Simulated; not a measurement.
# TiNb3B: a trial structure relaxed, part 4 of 4

Where does this trial cell of TiNb3B go when cell and atoms are let free?

DFT PBE, scalar-relativistic, plane waves, PAW. The steps go on from the part before.

## 6. Outcome

The summary covers parts 1 to 4. Changes of volume or cell count from the first structure of part 1.

| quantity | value |
| --- | --- |
| symmetry at the end (tolerance 0.05 Å) | space group P6/mmm (No. 191) |
| conventional cell | a = 5.429 Å, b = 5.429 Å, c = 4.101 Å, α = 90.00°, β = 90.00°, γ = 120.00° |
| volume | 20.93 Å³/atom |
| energy over the elements | +1.59 eV/atom |
| gap on the mesh | none (metal) |

In words: The symmetry goes from space group P-62m (No. 189) to space group P6/mmm (No. 191) (read at 0.05 Å; 0.001 Å gives P-62m (No. 189)), and the volume per atom grows by 53.9 % from the first guess. The formation energy is positive, so the separate elements lie lower. No finished test with a distortion of lower symmetry is shown, so the end may be a saddle point. Other magnetic orders were not searched.

Timing: 5 of the runs behind this (inputs of 5 atoms; 1 unconverged or failed) lasted 3.4 s to 2.9 min of wall time each (median 81 s), on one thread of AMD EPYC 7R43 (Zen 3). The hosts were shared, so the times are rough. The program was a development build.
